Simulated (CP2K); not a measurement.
**CH5BO2Si (SMILES C[SiH]1OB1O): PM6**

What is the vertical singlet–triplet gap of CH5BO2Si at PM6? 

The results are computed with CP2K 2026.2.

1 further run of the same task is left out (set aside as unsound or not needed).

**1. The system as given**

CH5BO2Si: 10 atoms, total charge 0, spin state singlet. As SMILES, `C[SiH]1OB1O`. Geometry: relaxed at GFN2-xTB. This is one conformer, not always the lowest.

Bond lengths: C1–Si2 1.900 Å, Si2–O3 1.785 Å, Si2–B4 1.879 Å, O3–B4 1.356 Å, B4–O5 1.328 Å, C1–H6 1.087 Å, C1–H7 1.086 Å, C1–H8 1.088 Å, Si2–H9 1.464 Å, O5–H10 0.960 Å. Some angles: C1–Si2–O3 108.3°, C1–Si2–B4 124.3°, O3–Si2–B4 43.3°, Si2–O3–B4 72.0°, Si2–B4–O3 64.6°, Si2–B4–O5 160.8°, O3–B4–O5 134.6°, C1–Si2–H9 110.6°, O3–Si2–H9 103.5°, B4–Si2–H9 121.4°.

**2. A single-point energy at PM6**

File job.inp:

```
&GLOBAL
    PROJECT job
    RUN_TYPE ENERGY
    PRINT_LEVEL MEDIUM
&END GLOBAL

&FORCE_EVAL
    METHOD Quickstep
    &DFT
        CHARGE 0
        MULTIPLICITY 1
        &QS
            METHOD PM6
            EPS_DEFAULT 1.0E-10
            &SE
                &COULOMB
                    CUTOFF [angstrom] 50
                    RC_RANGE [angstrom] 0
                &END COULOMB
                &EXCHANGE
                    CUTOFF [angstrom] 50
                    RC_RANGE [angstrom] 0
                &END EXCHANGE
            &END SE
        &END QS
        ! isolated system
        &POISSON
            PERIODIC NONE
            POISSON_SOLVER ANALYTIC
        &END POISSON
        &SCF
            SCF_GUESS ATOMIC
            EPS_SCF 1.0E-07
            MAX_SCF 100
            ADDED_MOS 4
            &DIAGONALIZATION
                ALGORITHM STANDARD
            &END DIAGONALIZATION
            &MIXING
                METHOD DIRECT_P_MIXING
                ALPHA 0.4
            &END MIXING
        &END SCF
        &PRINT
            &MOMENTS
                PERIODIC F
                REFERENCE COM
                MAX_MOMENT 1
            &END MOMENTS
            &MO ON
                ENERGIES T
                OCCUPATION_NUMBERS T
                NDIGITS 6
                &EACH
                    QS_SCF 0
                &END EACH
                ADD_LAST NUMERIC
            &END MO
            &HIRSHFELD OFF
            &END HIRSHFELD
        &END PRINT
    &END DFT
    ! structure
    &SUBSYS
        ! vacuum box
        &CELL
            ABC [angstrom] 17.2 15.2 15.9
            PERIODIC NONE
        &END CELL
        &COORD
            UNIT bohr
            C     -3.1349234    -1.1249162     0.5448080
            Si    -0.0124911     0.4143036     1.4213008
            O      2.4405057    -1.0800352    -0.3465380
            B      2.4527700     1.4143844    -0.9309925
            O      3.8264308     2.8595147    -2.4557558
            H     -3.5359421    -0.9429922    -1.4624779
            H     -4.6879192    -0.2656199     1.5752190
            H     -3.1253991    -3.1304636     0.9948274
            H      0.6469666    -0.1516316     4.0469619
            H      5.1300206     2.0074561    -3.3873530
        &END COORD
        &TOPOLOGY
            &CENTER_COORDINATES
            &END CENTER_COORDINATES
        &END TOPOLOGY
    &END SUBSYS
&END FORCE_EVAL
```

Command:

```sh
OMP_NUM_THREADS=1 cp2k.psmp -i job.inp -o job.out
```

The program printed:

```text
CP2K| version string:                                       CP2K version 2026.2
[...]
 GLOBAL| Method name                                                        CP2K
[...]
 GLOBAL| Run type                                                         ENERGY
[...]
                             - Atoms:                                         10
[...]
                             - Spherical basis functions:                     30
[...]
 Number of electrons:                                                         28
[...]
     1 P_Mix/Diag. 0.40E+00    0.0     0.81436179       -26.4133832762 -2.64E+01
[...]
    25 DIIS/Diag.  0.58E-07    0.0     0.00000005       -33.1494915558 -1.07E-13
  *** SCF run converged in    25 steps ***
  Core-core repulsion energy [eV]:                           1699.91501075139377
  Core Hamiltonian energy [eV]:                             -1499.25220427118234
  Two-electron integral energy [eV]:                        -2205.41269171191925
  Electronic energy [eV]:                                   -2601.95855012714173
  Total energy [eV]:                                         -902.04353937574797
  Atomic reference energy [eV]:                               898.11321891139801
  Heat of formation [kcal/mol]:                               -90.63535024385558
[...]
 SE_DIPOLE| Moment [Debye]          1.24571139      -0.43162373      -0.40019152
 SE_DIPOLE| Derivative [a.u.]       0.00000000       0.00000000       0.00000000
 ENERGY| Total FORCE_EVAL ( QS ) energy [hartree]            -33.149491555844193
[...]
```

Wall time 0.28 s (1 thread of Arm Neoverse V1, shared host).

**3. The triplet, same level**

File molecule.inp:

```
&GLOBAL
    PROJECT molecule
    RUN_TYPE ENERGY
    PRINT_LEVEL MEDIUM
&END

&FORCE_EVAL
    METHOD Quickstep
    &DFT
        MULTIPLICITY 3
        UKS T
        &QS
            METHOD PM6
            EPS_DEFAULT 1.0E-10
            &SE
                &COULOMB
                    CUTOFF [angstrom] 50
                    RC_RANGE [angstrom] 0
                &END
                &EXCHANGE
                    CUTOFF [angstrom] 50
                    RC_RANGE [angstrom] 0
                &END
            &END
        &END
        &POISSON
            PERIODIC NONE
            POISSON_SOLVER ANALYTIC
        &END
        &SCF
            SCF_GUESS ATOMIC
            EPS_SCF 1.0E-07
            MAX_SCF 30
            &OT
                MINIMIZER CG
                PRECONDITIONER FULL_ALL
            &END
            &OUTER_SCF
                EPS_SCF 1.0E-07
                MAX_SCF 8
            &END
        &END
        &PRINT
            &MOMENTS
                PERIODIC F
                REFERENCE COM
                MAX_MOMENT 1
            &END
            &MO_CUBES
                NLUMO 3
                NHOMO -1
                WRITE_CUBE F
            &END
            &HIRSHFELD OFF
            &END
        &END
    &END
    &SUBSYS
        &CELL
            ABC 17.2 15.2 15.9
            PERIODIC NONE
        &END
        &COORD
            UNIT bohr
            C     -3.1349234    -1.1249162     0.5448080
            Si    -0.0124911     0.4143036     1.4213008
            O      2.4405057    -1.0800352    -0.3465380
            B      2.4527700     1.4143844    -0.9309925
            O      3.8264308     2.8595147    -2.4557558
            H     -3.5359421    -0.9429922    -1.4624779
            H     -4.6879192    -0.2656199     1.5752190
            H     -3.1253991    -3.1304636     0.9948274
            H      0.6469666    -0.1516316     4.0469619
            H      5.1300206     2.0074561    -3.3873530
        &END
        &TOPOLOGY
            &CENTER_COORDINATES
            &END
        &END
    &END
&END
```

Command:

```sh
OMP_NUM_THREADS=1 cp2k.psmp -i molecule.inp -o molecule.out
```

The program printed:

```text
CP2K| version string:                                       CP2K version 2026.2
[...]
 GLOBAL| Method name                                                        CP2K
[...]
 GLOBAL| Run type                                                         ENERGY
[...]
                             - Atoms:                                         10
[...]
                             - Spherical basis functions:                     30
[...]
 Number of electrons:                                                         15
[...]
     1 OT CG       0.15E+00    0.0     0.17197428       -26.9883867347 -2.70E+01
[...]
    14 OT CG       0.92E+00    0.0     0.00000003       -33.0861115076 -4.58E-12
  *** SCF run converged in    14 steps ***
  Core-core repulsion energy [eV]:                           1699.91501075139377
  Core Hamiltonian energy [eV]:                             -1493.54563042169138
  Two-electron integral energy [eV]:                        -2213.37652176936945
  Electronic energy [eV]:                                   -2600.23389130637588
  Total energy [eV]:                                         -900.31888055498234
  Atomic reference energy [eV]:                               898.11321891139801
  Heat of formation [kcal/mol]:                               -50.86376986279059
[...]
 SE_DIPOLE| Moment [Debye]          0.27619042       0.38489275       0.34080555
 SE_DIPOLE| Derivative [a.u.]       0.00000000       0.00000000       0.00000000
 *** WARNING in qs_scf_post_se.F:140 :: Printing of MO cube files not ***
 *** implemented for Semi-Empirical method.                           ***
 ENERGY| Total FORCE_EVAL ( QS ) energy [hartree]            -33.086111507631394
[...]
```

Wall time 1.2 s (1 thread of Arm Neoverse V1, shared host).

**4. Summary of results**

At PM6:

```
                                        quantity           value
                           singlet: total energy    -33.14949 Eh
                          singlet: dipole moment          1.38 D
                            singlet: HOMO energy        -8.28 eV
                            singlet: LUMO energy        -0.55 eV
                          singlet: HOMO–LUMO gap         7.74 eV
                      singlet: heat of formation  -90.6 kcal/mol
                           triplet: total energy    -33.08611 Eh
                          triplet: dipole moment          0.58 D
                      triplet: heat of formation  -50.9 kcal/mol
vertical energy of the triplet above the singlet        1.725 eV
```

In words: At this shape the triplet lies 1.72 eV (40 kcal/mol) above the singlet.
